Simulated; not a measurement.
# HoZnO2: one candidate of a structure search

Aim: relax a trial structure of HoZnO2 and see where it ends.

Computed with an electronic-structure code (DFT PBE, scalar-relativistic, plane waves, PAW; 4f electrons in the core of a trivalent norm-conserving potential, unless a step's input says otherwise).

1 further run of the same task is left out (it didn't finish).

**1. The starting structure**

Symmetry: I4/mmm, No. 139, tetragonal system. The conventional cell has a = 6.815 Å, b = 6.815 Å, c = 4.537 Å, α = 90.00°, β = 90.00°, γ = 90.00°. Ho (site symmetry 4/mmm) is surrounded by 2 O at 1.22 Å. Zn (site symmetry 4/mmm) has 2 O at 1.05 Å in its first shell of neighbours. Around O (site symmetry 4mm) lie 1 Zn at 1.05 Å and 1 Ho at 1.22 Å.

As a file:

```cif
data_structure
_symmetry_space_group_name_H-M 'I4/mmm'
_symmetry_Int_Tables_number 139
_cell_length_a 6.8149
_cell_length_b 6.8149
_cell_length_c 4.5368
_cell_angle_alpha 90.000
_cell_angle_beta 90.000
_cell_angle_gamma 90.000
_cell_volume 210.70
loop_
_atom_site_label
_atom_site_type_symbol
_atom_site_symmetry_multiplicity
_atom_site_Wyckoff_symbol
_atom_site_fract_x
_atom_site_fract_y
_atom_site_fract_z
_atom_site_occupancy
Ho1 Ho 2 a 0.00000 0.00000 0.00000 1
Zn1 Zn 2 b 0.00000 0.00000 0.50000 1
O1 O 4 e 0.00000 0.00000 0.26861 1
```

A structure generator made this guess: random cell by space group and Wyckoff sites (I4/mmm, No. 139). Its size is a rough estimate.

**2. The guess as it stands, on a coarse mesh**

Input file input.yaml:

```yaml
crystal:
  lattice:
    - [-3.40746263, 3.40746263, 2.26841073]
    - [3.40746263, -3.40746263, 2.26841073]
    - [3.40746263, 3.40746263, -2.26841073]
  atoms:
    - { symbol: Ho, position: [0.0, 0.0, 0.0] }
    - { symbol: Zn, position: [0.5, 0.5, 0.0] }
    - { symbol: O, position: [0.26861074, 0.26861074, 0.0] }
    - { symbol: O, position: [0.73138926, 0.73138926, 0.0] }
basis:
  ecutwfc: 690
kpoints:
  mp_grid: { grid: [4, 4, 4] }
hamiltonian:
  xc: pbe
  pseudopotentials:
    kind: paw
    paw: { Ho: "pseudopotentials/pbe/nc/lanthanide_3plus/Ho.nc.paw" }
scf:
  occupations: { method: gaussian, width: 0.1 }
  lower_state_search: "off"
output:
  forces: true
  stress: true
  eigenvalues: true
```

Started as:

```sh
$ dft run input.yaml --threads 1 --pin off --max-ram 2560MiB --backend cpu --events-out ev --progress --plain --runs-dir out
```

The program printed, cut to the lines that bear on the results:

```text
[...]
SCF converged after 11 iterations
Free energy (F): -5556.249089 eV
[...]
E sigma→0 (E₀):  -5556.241115 eV
Entropy (-TS):   -0.015948 eV (-3.987 meV/atom)
Fermi energy:    4.966852 eV
[...]
--- Forces (eV/Å), atoms counted from 1 ---
  atom   1  Ho     0.00000000     0.00000000     0.00000000
  atom   2  Zn     0.00000000     0.00000000     0.00000000
  atom   3  O      0.00000000    -0.00000000   -55.93354957
  atom   4  O     -0.00000000    -0.00000000    55.93354957
[...]
--- Stress (GPa, compression-positive) ---
       -4.640913       0.000000       0.000000
        0.000000      -4.640913       0.000000
        0.000000       0.000000     800.952830
  P = ⅓ Tr σ = 263.8903 GPa (2638.903 kbar)
--- Band table (eV; the first three rows and the last of 13) ---
  k-point 0: bands = ["-51.9371", "-38.2916", "-27.2927", "-23.4382", "-23.4382", "-18.1223", "-18.1223", "-12.9041", "-12.6243", "-8.9832", "-8.9820", "-6.7713", "-6.7713", "-5.7621", "-5.7621", "-5.4462", "4.0855", "4.6649", "6.0116", "8.0335", "8.0335", "10.8103"]
[...]
```

Run time: 6.5 s. Hardware: 1 thread of Arm Neoverse V1, shared host; peak memory 0.41 GiB.

Read-out: pressure 263.9 GPa, largest force 55.93 eV/Å, gap on this mesh none (metal). A cheap, loose relaxation comes first.

**3. A loose first relaxation**

input.yaml: that of step 2 with these lines changed.

```diff
@@ -26 +26,6 @@
   eigenvalues: true
+relax:
+  adjacent_minimum: "off"
+  f_tol: 0.04
+  max_steps: 70
+  cell: { stress_tol: 0.4 }
```

Started as:

```sh
$ dft run input.yaml --threads 1 --pin off --max-ram 2560MiB --backend cpu --events-out ev --progress --plain --runs-dir out
```

The program printed:

```text
Warning: RAYON_NUM_THREADS=1 ignored (pool sized by the plan → 1); use --threads N
Ho: read from a norm-conserving record beside PAW files; such a site has no one-centre terms, and under a hybrid no exact exchange with its core (scaled_semilocal), whatever hamiltonian.pseudopotentials.frozen_core_exchange says
Engine: dft, aarch64-unknown-linux-gnu
Pseudopotentials: kind: paw
Pseudopotential: Ho, nc, valence charge 11, recommended cutoff 680.284656 eV (normal), <dir>
Pseudopotential: Zn, paw, valence charge 12, recommended cutoff 420 eV (normal), Zn.paw
Pseudopotential: O, paw, valence charge 6, recommended cutoff 420 eV (normal), O.paw
Functional definition: PBE
  parameter kappa = 0.804
  parameter beta = 0.06672455060314922
  exchange = pbe_x(kappa = kappa, mu = beta*pi^2/3)
  correlation = pbe_c(beta = beta)
Crystal: 4 atoms, lattice volume = 105.352 Å³
Basis set: ecut = 690 eV, 4381 PW (Γ), exchange–correlation on 96×96×96 points (8 copies of the dense FFT grid, shifted against one another)
Bands: 22, of which v1, the nominal top of the filled ones, is band 18 counted from 1 (17 counted from 0)
Symmetry: 16 space group operations
Space group: I4/mmm (ITA 139), of the structure as read, at distance tolerance 4.7e-5 Å
k-points: 13 of 64
Non-local potential: Ho, projectors of the file, l = 0: 2, l = 1: 2, l = 2: 2, l = 3: 1
Non-local potential: Zn, projectors of the file, l = 0: 2, l = 1: 2, l = 2: 3, l = 3: 1
Non-local potential: O, projectors of the file, l = 0: 2, l = 1: 2, l = 2: 1
PAW form: soft (Blöchl's): semilocal exchange-correlation on the pseudo side does not see the compensation charge
PAW one-centre angular grid: Zn, 590 points (default); XC on 64 Gauss nodes
PAW one-centre angular grid: O, 110 points (default); XC on 64 Gauss nodes
Initial density: superposition of atomic densities (chi_scale 0.1, normalization cell, long waves kept (reshape's long-wave potential 0.01 eV rms))
Initial wavefunctions: pseudopotential atomic-orbital guess
Functional: x = pbe(κ = 0.804, μ = 0.2195149727645171), c = pbe(β = 0.06672455060314922)
SCF iter   1: F=—  HF=-5562.489800 eV  |F-HF|=—  |Δ(HF+E_count)|=         —  Δρ=1.71e-1  dr2=1.68e1  ethr=3.10e-3  ⟨swp⟩=7.8  Hψ=1846  notcnv=0
preconditioner: auto → LDOS  [insulator: Δε(μ)=0.125 eV  Ē_g=12.044 eV  σ=0.100 eV  W_gap=0.60  n_scr=16 (ndim 8)  ℏωp=15.1 eV  f_vac=0.276  D(μ)=4.21/eV (n_scr^D=36)  ε∞_Penn≈2.6  β→1.0]
SCF iter   2: F=—  HF=-5564.509997 eV  |F-HF|=—  |Δ(HF+E_count)|=    2.02e0  Δρ=1.92e-1  dr2=2.53e1  ethr=3.10e-3  ⟨swp⟩=4.5  Hψ=1168  notcnv=0  defer=1
SCF iter   3: F=—  HF=-5556.168718 eV  |F-HF|=—  |Δ(HF+E_count)|=    8.34e0  Δρ=3.20e-2  dr2=7.60e-1  ethr=3.10e-3  ⟨swp⟩=5.9  Hψ=1075  notcnv=0  defer=2
SCF iter   4: F=—  HF=-5556.263932 eV  |F-HF|=—  |Δ(HF+E_count)|=   9.52e-2  Δρ=1.51e-2  dr2=1.99e-1  ethr=2.17e-3  ⟨swp⟩=3.5  Hψ=709  notcnv=0
SCF iter   5: F=—  HF=-5556.263673 eV  |F-HF|=—  |Δ(HF+E_count)|=   2.59e-4  Δρ=9.63e-3  dr2=7.10e-2  ethr=5.70e-4  ⟨swp⟩=3.0  Hψ=681  notcnv=0
SCF iter   6: F=—  HF=-5556.248525 eV  |F-HF|=—  |Δ(HF+E_count)|=   1.51e-2  Δρ=4.40e-3  dr2=1.90e-2  ethr=2.03e-4  ⟨swp⟩=2.0  Hψ=551  notcnv=0
SCF iter   7: F=—  HF=-5556.248968 eV  |F-HF|=—  |Δ(HF+E_count)|=   4.43e-4  Δρ=1.08e-3  dr2=1.53e-3  ethr=5.42e-5  ⟨swp⟩=2.0  Hψ=497  notcnv=0
SCF iter   8: F=—  HF=-5556.249062 eV  |F-HF|=—  |Δ(HF+E_count)|=   9.36e-5  Δρ=2.34e-4  dr2=7.59e-5  ethr=4.37e-6  ⟨swp⟩=2.0  Hψ=456  notcnv=0
SCF iter   9: F=—  HF=-5556.249089 eV  |F-HF|=—  |Δ(HF+E_count)|=   2.76e-5  Δρ=9.06e-5  dr2=8.75e-6  ethr=2.17e-7  ⟨swp⟩=2.2  Hψ=504  notcnv=0
SCF iter  10: F=—  HF=-5556.249089 eV  |F-HF|=—  |Δ(HF+E_count)|=   6.93e-8  Δρ=1.75e-5  dr2=1.25e-7  ethr=2.50e-8  ⟨swp⟩=2.2  Hψ=484  notcnv=0
SCF iter  11: F=-5556.249089 eV  HF=-5556.249089 eV  |F-HF|=7.29e-9  |Δ(HF+E_count)|=   1.84e-7  Δρ=4.05e-6  dr2=7.39e-9  ethr=2.86e-10  ⟨swp⟩=9.8  Hψ=1992  notcnv=0
SCF 1 converged in 11 iterations: F = -5556.249089 eV  dr2 = 7.39e-9
relax step   1: F+E_penalty+E_count = -5556.24908947 eV  Δ(F+E_penalty+E_count) = +0.000e0 eV  max|allowed force component| = 5.593e1 eV/Å  Δτ_max = 0.0000 Å  P = +263.890 GPa  Ω = 105.352 Å³  (11 SCF iters, dr2 threshold 1.00e-7 eV, accepted)
[... from here on, the SCF cycles and remarks between the steps are left out ...]
relax step   2: F+E_penalty+E_count = -5581.71747998 eV  Δ(F+E_penalty+E_count) = -2.547e1 eV  max|allowed force component| = 4.567e0 eV/Å  Δτ_max = 0.0500 Å  P = +201.625 GPa  Ω = 110.424 Å³  energy of the carried Pulay correction = -7.416e-3 eV  (9 SCF iters, dr2 threshold 4.00e-7 eV, accepted)
relax step   3: F+E_penalty+E_count = -5598.65015544 eV  Δ(F+E_penalty+E_count) = -1.693e1 eV  max|allowed force component| = 1.161e1 eV/Å  Δτ_max = 0.0055 Å  P = +150.407 GPa  Ω = 115.459 Å³  energy of the carried Pulay correction = -1.444e-2 eV  (9 SCF iters, dr2 threshold 4.00e-7 eV, accepted)
relax step   4: F+E_penalty+E_count = -5611.52862056 eV  Δ(F+E_penalty+E_count) = -1.288e1 eV  max|allowed force component| = 3.505e0 eV/Å  Δτ_max = 0.0128 Å  P = +111.407 GPa  Ω = 120.457 Å³  energy of the carried Pulay correction = -2.111e-2 eV  (9 SCF iters, dr2 threshold 4.00e-7 eV, accepted)
relax step   5: F+E_penalty+E_count = -5621.00629218 eV  Δ(F+E_penalty+E_count) = -9.478e0 eV  max|allowed force component| = 1.328e0 eV/Å  Δτ_max = 0.0071 Å  P = +84.972 GPa  Ω = 125.397 Å³  energy of the carried Pulay correction = -2.742e-2 eV  (10 SCF iters, dr2 threshold 4.00e-7 eV, accepted)
relax step   6: F+E_penalty+E_count = -5628.83877418 eV  Δ(F+E_penalty+E_count) = -7.832e0 eV  max|allowed force component| = 4.754e0 eV/Å  Δτ_max = 0.0070 Å  P = +72.364 GPa  Ω = 129.385 Å³  energy of the carried Pulay correction = -3.232e-2 eV  (9 SCF iters, dr2 threshold 4.00e-7 eV, accepted)
relax step   7: F+E_penalty+E_count = -5636.02792431 eV  Δ(F+E_penalty+E_count) = -7.189e0 eV  max|allowed force component| = 3.557e0 eV/Å  Δτ_max = 0.0294 Å  P = +65.140 GPa  Ω = 134.318 Å³  energy of the carried Pulay correction = -3.816e-2 eV  (11 SCF iters, dr2 threshold 4.00e-7 eV, accepted)
relax step   8: F+E_penalty+E_count = -5641.95219043 eV  Δ(F+E_penalty+E_count) = -5.924e0 eV  max|allowed force component| = 4.777e-1 eV/Å  Δτ_max = 0.0291 Å  P = +55.484 GPa  Ω = 139.405 Å³  energy of the carried Pulay correction = -4.394e-2 eV  (12 SCF iters, dr2 threshold 4.00e-7 eV, accepted)
relax step   9: F+E_penalty+E_count = -5646.58303041 eV  Δ(F+E_penalty+E_count) = -4.631e0 eV  max|allowed force component| = 5.549e-1 eV/Å  Δτ_max = 0.0053 Å  P = +39.948 GPa  Ω = 144.250 Å³  energy of the carried Pulay correction = -4.924e-2 eV  (10 SCF iters, dr2 threshold 4.00e-7 eV, accepted)
relax step  10: F+E_penalty+E_count = -5649.78264663 eV  Δ(F+E_penalty+E_count) = -3.200e0 eV  max|allowed force component| = 3.845e-1 eV/Å  Δτ_max = 0.0001 Å  P = +27.701 GPa  Ω = 149.155 Å³  energy of the carried Pulay correction = -5.439e-2 eV  (9 SCF iters, dr2 threshold 4.00e-7 eV, accepted)
relax step  11: F+E_penalty+E_count = -5651.99712850 eV  Δ(F+E_penalty+E_count) = -2.214e0 eV  max|allowed force component| = 4.759e-1 eV/Å  Δτ_max = 0.0006 Å  P = +17.795 GPa  Ω = 154.467 Å³  energy of the carried Pulay correction = -5.977e-2 eV  (9 SCF iters, dr2 threshold 4.00e-7 eV, accepted)
relax step  12: F+E_penalty+E_count = -5653.37300996 eV  Δ(F+E_penalty+E_count) = -1.376e0 eV  max|allowed force component| = 4.274e-1 eV/Å  Δτ_max = 0.0068 Å  P = +10.146 GPa  Ω = 159.437 Å³  energy of the carried Pulay correction = -6.460e-2 eV  (9 SCF iters, dr2 threshold 4.00e-7 eV, accepted)
relax step  13: F+E_penalty+E_count = -5654.11271214 eV  Δ(F+E_penalty+E_count) = -7.397e-1 eV  max|allowed force component| = 1.659e-1 eV/Å  Δτ_max = 0.0033 Å  P = +4.222 GPa  Ω = 161.821 Å³  energy of the carried Pulay correction = -6.686e-2 eV  (9 SCF iters, dr2 threshold 4.00e-7 eV, accepted)
relax step  14: F+E_penalty+E_count = -5654.36884589 eV  Δ(F+E_penalty+E_count) = -2.561e-1 eV  max|allowed force component| = 3.986e-2 eV/Å  Δτ_max = 0.0036 Å  P = -0.489 GPa  Ω = 160.729 Å³  energy of the carried Pulay correction = -6.583e-2 eV  (9 SCF iters, dr2 threshold 4.00e-7 eV, accepted)
relax step  15: F+E_penalty+E_count = -5654.47190555 eV  Δ(F+E_penalty+E_count) = -1.031e-1 eV  max|allowed force component| = 3.076e-2 eV/Å  Δτ_max = 0.0001 Å  P = -0.923 GPa  Ω = 145.876 Å³  energy of the carried Pulay correction = -5.097e-2 eV  (9 SCF iters, dr2 threshold 4.00e-7 eV, accepted)
relax step  16: F+E_penalty+E_count = -5654.57844347 eV  Δ(F+E_penalty+E_count) = -1.065e-1 eV  max|allowed force component| = 5.921e-3 eV/Å  Δτ_max = 0.0003 Å  P = -0.766 GPa  Ω = 130.855 Å³  energy of the carried Pulay correction = -3.409e-2 eV  (9 SCF iters, dr2 threshold 4.00e-7 eV, accepted)
relax step  17: F+E_penalty+E_count = -5654.68006093 eV  Δ(F+E_penalty+E_count) = -1.016e-1 eV  max|allowed force component| = 2.730e-3 eV/Å  Δτ_max = 0.0002 Å  P = -0.544 GPa  Ω = 116.603 Å³  energy of the carried Pulay correction = -1.600e-2 eV  (8 SCF iters, dr2 threshold 4.00e-7 eV, accepted)
relax step  18: F+E_penalty+E_count = -5654.76229686 eV  Δ(F+E_penalty+E_count) = -8.224e-2 eV  max|allowed force component| = 3.810e-2 eV/Å  Δτ_max = 0.0001 Å  P = -0.276 GPa  Ω = 103.272 Å³  energy of the carried Pulay correction = +3.147e-3 eV  (8 SCF iters, dr2 threshold 4.00e-7 eV, accepted)
relax step  19: F+E_penalty+E_count = -5654.76666749 eV  Δ(F+E_penalty+E_count) = -4.371e-3 eV  max|allowed force component| = 1.769e-2 eV/Å  Δτ_max = 0.0003 Å  P = -0.262 GPa  Ω = 102.379 Å³  energy of the carried Pulay correction = +4.517e-3 eV  (6 SCF iters, dr2 threshold 4.00e-7 eV, accepted)
relax step  20: F+E_penalty+E_count = -5654.79430411 eV  Δ(F+E_penalty+E_count) = -2.764e-2 eV  max|allowed force component| = 4.781e-2 eV/Å  Δτ_max = 0.0005 Å  P = +0.156 GPa  Ω = 92.391 Å³  energy of the carried Pulay correction = +2.069e-2 eV  (8 SCF iters, dr2 threshold 4.00e-7 eV, accepted)
relax step  21: F+E_penalty+E_count = -5654.79090995 eV  Δ(F+E_penalty+E_count) = +3.394e-3 eV  max|allowed force component| = 8.651e-3 eV/Å  Δτ_max = 0.0004 Å  P = -0.072 GPa  Ω = 95.416 Å³  energy of the carried Pulay correction = +1.562e-2 eV  (7 SCF iters, dr2 threshold 1.43e-7 eV, accepted)
relax step  22: F+E_penalty+E_count = -5655.36867988 eV  Δ(F+E_penalty+E_count) = -5.778e-1 eV  max|allowed force component| = 1.139e-1 eV/Å  Δτ_max = 0.0000 Å  P = +2.584 GPa  Ω = 95.416 Å³  stress off target by 7.80e0 GPa  SCF on the basis re-selected at this cell (its energy is not comparable with the rows above)  (9 SCF iters)
relax step  23: F+E_penalty+E_count = -5655.38766107 eV  Δ(F+E_penalty+E_count) = -1.898e-2 eV  max|allowed force component| = 1.462e-1 eV/Å  Δτ_max = 0.0050 Å  P = -1.547 GPa  Ω = 96.726 Å³  energy of the carried Pulay correction = -5.359e-5 eV  (7 SCF iters, dr2 threshold 4.00e-7 eV, accepted)
relax step  24: F+E_penalty+E_count = -5655.40047326 eV  Δ(F+E_penalty+E_count) = -1.281e-2 eV  max|allowed force component| = 2.914e-3 eV/Å  Δτ_max = 0.0030 Å  P = +0.023 GPa  Ω = 95.574 Å³  energy of the carried Pulay correction = -1.642e-5 eV  (6 SCF iters, dr2 threshold 4.00e-7 eV, accepted)
relax step  25: F+E_penalty+E_count = -5655.40049785 eV  Δ(F+E_penalty+E_count) = -2.458e-5 eV  max|allowed force component| = 2.928e-3 eV/Å  Δτ_max = 0.0000 Å  P = +0.024 GPa  Ω = 95.574 Å³  stress off target by 8.08e-2 GPa  SCF on the basis re-selected at this cell (its energy is not comparable with the rows above)  (5 SCF iters)
basis re-selected at this cell: Δ(F+E_penalty+E_count) = -2.458e-5 eV, ΔP = +0.001 GPa vs the last step (what re-selecting the basis moved, of the pressure what is left beyond the Pulay correction that the steps carried, after the strain that the cell walked since its last selection, with what the two solves' SCF thresholds leave and, on support functions, any second-order correction that the steps lacked; it is no measure of the basis error at this ecutwfc). This SCF's stress stands 8.08e-2 GPa from its target on what of the cell is left free (relax.cell.stress_tol is 4.00e-1 GPa) and its largest allowed force component is 2.93e-3 eV/Å (relax.f_tol is 4.00e-2 eV/Å): within both
SCF converged after 5 iterations
Free energy (F): -5655.400498 eV
Harris-Foulkes:  -5655.400498 eV  (|F-HF|=2.57e-9)
Internal energy: -5655.389095 eV  (E = F + TS)
E sigma→0 (E₀):  -5655.394797 eV
Entropy (-TS):   -0.011402 eV (-2.851 meV/atom)
Fermi energy:    4.882053 eV
--- Per-component energies (eV) ---
  E_band       = -267.987807
  E_kinetic    = 770.010206
  E_local      = -3982.020919  (includes V_loc(G=0)·N_el)
  E_nonlocal   = 722.692265
  E_hartree    = 1561.757405
  E_xc         = -584.133286
  E_vxc        = -440.873125  (∫ρ·V_xc dr)
  E_paw        = -2139.957398  (= ΣΔE_a)
  E_vpaw       = -461.311913  (= ΣTr[D̂ρ^β])
  E_aug_tail   = 0.000576  (compensation charges beyond the density's cutoff)
  E_ewald      = -2003.737945
  E_smearing   = -0.011402  (= −TS)
  E_closure    = -0.000000  (closes the sum)
  Σ components = -5655.400498   (vs F -5655.400498, Δ=0.00e0)
--- Forces (eV/Å), atoms counted from 1 ---
  atom   1  Ho    -0.00000000     0.00000000    -0.00000000
  atom   2  Zn     0.00000000     0.00000000     0.00000000
  atom   3  O      0.00000000    -0.00000000     0.00292850
  atom   4  O      0.00000000    -0.00000000    -0.00292850
  max |Σ_I F_I| component: 5.20e-18 eV/Å
--- Stress (GPa, compression-positive) ---
       -0.004964       0.000000      -0.000000
        0.000000      -0.004964      -0.000000
       -0.000000      -0.000000       0.080778
  P = ⅓ Tr σ = 0.0236 GPa (0.236 kbar)
--- Band table (eV; the first three rows and the last of 13) ---
  k-point 0: bands = ["-44.9957", "-20.0133", "-19.9625", "-19.9625", "-13.5919", "-12.1880", "-3.4727", "-2.6989", "-2.6989", "-2.5551", "-2.5332", "-0.5569", "1.5069", "1.6859", "1.6859", "2.2044", "2.2044", "3.9504", "6.1945", "6.9415", "8.5180", "8.5180"]
  k-point 1: bands = ["-44.9956", "-20.0185", "-19.9670", "-19.9648", "-13.5560", "-12.2096", "-3.4700", "-2.7104", "-2.6616", "-2.5512", "-2.5221", "-0.4028", "1.4448", "1.5385", "1.5623", "2.0576", "2.2257", "4.7638", "6.1746", "6.2154", "8.3709", "8.4977"]
  k-point 2: bands = ["-44.9955", "-20.0236", "-19.9711", "-19.9671", "-13.5206", "-12.2306", "-3.4672", "-2.7223", "-2.6300", "-2.5587", "-2.5127", "-0.3397", "1.0032", "1.4464", "1.5743", "2.2559", "2.4900", "5.7524", "6.5082", "6.6908", "7.0502", "7.6348"]
  k-point 12: bands = ["-44.9955", "-20.0359", "-19.9654", "-19.9654", "-13.4580", "-12.2790", "-3.4683", "-2.6341", "-2.6341", "-2.5505", "-2.5387", "-0.6376", "1.4048", "1.4048", "1.6255", "2.4024", "2.4024", "4.5742", "5.5948", "7.2360", "8.6314", "9.0391"]
--- Relaxed structure (23 steps of the walk, 23 accepted, 2 SCFs on fresh bases) ---
  F+E_penalty+E_count = -5655.40049785 eV   max|allowed force component| = 2.928e-3 eV/Å   (the final SCF, on the basis selected at the relaxed cell)
  cell:  # Å, volume = 95.5735 Å³
    - [-2.5060914399712733, 2.5060914399712733, 3.8043783110608684]
    - [2.5060914399712733, -2.5060914399712733, 3.8043783110608684]
    - [2.5060914399712733, 2.5060914399712733, -3.8043783110608684]
  atoms:
    - { symbol: Ho, position: [-5.810161486617951e-19, -5.810161486617951e-19, -4.0030259091737526e-35] }
    - { symbol: Zn, position: [0.49999999999999994, 0.49999999999999994, -4.5347196283267416e-35] }
    - { symbol: O, position: [0.2685605486842498, 0.2685605486842498, -3.286970218047768e-35] }
    - { symbol: O, position: [0.73143945131575, 0.73143945131575, -3.3026804936659904e-35] }
```

Run time: 2.6 min. Hardware: 1 thread of Arm Neoverse V1, shared host; peak memory 0.44 GiB.

The steps of the relaxation:

```
step  energy from step 1 (eV/cell)  largest force component (eV/Å)  pressure (GPa)  volume (Å³)
   1                        0.0000                         55.9336          263.89       105.35
   2                      -25.4684                          4.5669          201.63       110.42
   3                      -42.4011                         11.6102          150.41       115.46
   4                      -55.2795                          3.5053          111.41       120.46
   5                      -64.7572                          1.3284           84.97       125.40
   6                      -72.5897                          4.7540           72.36       129.39
   7                      -79.7788                          3.5566           65.14       134.32
   8                      -85.7031                          0.4777           55.48       139.41
   9                      -90.3339                          0.5549           39.95       144.25
  10                      -93.5336                          0.3845           27.70       149.15
  11                      -95.7480                          0.4759           17.79       154.47
  12                      -97.1239                          0.4274           10.15       159.44
  13                      -97.8636                          0.1659            4.22       161.82
  14                      -98.1198                          0.0399           -0.49       160.73
  15                      -98.2228                          0.0308           -0.92       145.88
  16                      -98.3294                          0.0059           -0.77       130.85
  17                      -98.4310                          0.0027           -0.54       116.60
  18                      -98.5132                          0.0381           -0.28       103.27
  19                      -98.5176                          0.0177           -0.26       102.38
  20                      -98.5452                          0.0478            0.16        92.39
  21                      -98.5418                          0.0087           -0.07        95.42
  22                      -99.1196                          0.1139            2.58        95.42
  23                      -99.1386                          0.1462           -1.55        96.73
  24                      -99.1514                          0.0029            0.02        95.57
  25                      -99.1514                          0.0029            0.02        95.57
```

Step 1 is the start. Steps 22, 25 each repeat the geometry before them on a plane-wave basis chosen anew, so the energy can jump there without any move. The walk judges its steps with a correction for the finite basis (Pulay term) that this column leaves out, so accepted steps can climb here and lower ones be refused.

Lengths and angles in the start's conventional setting:

|  | before | after | change |
| --- | --- | --- | --- |
| a (Å) | 6.815 | 5.012 | -26.5 % |
| b (Å) | 6.815 | 5.012 | -26.5 % |
| c (Å) | 4.537 | 7.609 | +67.7 % |
| volume (Å³/atom) | 26.34 | 23.89 | -9.3 % |
| shortest distance (Å) | 1.050 | 1.761 | +67.7 % |
| space group (0.01 Å) | I4/mmm | I4/mmm | same |

The run keeps the 16 symmetry operations of the start, so it could not have lowered the symmetry.

(Continued in part 2 of 2.)
